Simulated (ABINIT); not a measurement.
Crystal: HfGe.

```
Hf Ge
1.0
     3.93351    0.00000    0.00000
    -1.96675    3.40652    0.00000
     0.00000    0.00000    3.50962
Hf Ge
1 1
Direct
  0.00000 0.00000 0.50000
  0.33333 0.66667 0.50000
```

The cell was built by a generator and needn't be a form met in nature.

```yaml
Program: ABINIT 10.8.3 (patched build)
Task: single point
Functional: PBE
Potentials_or_basis: JTH PAW PBE v2.0
Cutoff: 599 eV
k_mesh: 8 × 8 × 8
Occupations: fermi-dirac, width 0.05 eV
Spin: no spin polarisation
```

On this cell: pressure 36.7 GPa; largest force under 0.003 eV/Å; band gap on the k mesh none (metal or under the smearing width).

The same run follows on a disturbed copy (atoms moved at random, drawn with an rms of 0.05 Å):

```
Hf Ge
1.0
     3.93351    0.00000    0.00000
    -1.96675    3.40652    0.00000
     0.00000    0.00000    3.50962
Hf Ge
1 1
Direct
  0.00347 0.99591 0.50257
  0.33871 0.66817 0.49589
```

Task: What changes?

Result: The energy (extrapolated to zero smearing) moves by +1.1 meV/atom; pressure 36.8 GPa; largest force 0.662 eV/Å; band gap on the k mesh none (metal or under the smearing width).

Forces in eV/Å, atoms in the order of the input:
```
Hf  -0.110  0.571  0.316
Ge   0.110 -0.571 -0.316
```

Stress tensor (GPa, compression positive):
```
62.60 -0.52 -0.01
-0.52 56.98  0.06
-0.01  0.06 -9.32
```

Caveats: the atomic spheres overlap; the pressure on the cell as given is tens of GPa (some runs).

Timing: of two timed runs behind this (PBE single point; inputs of 2 atoms), the shorter took 48 s of wall time and the longer 4 min, on one thread of Arm Neoverse V1. Launch command: `abinit run.abi > log 2>&1`. The hosts were shared with other jobs.
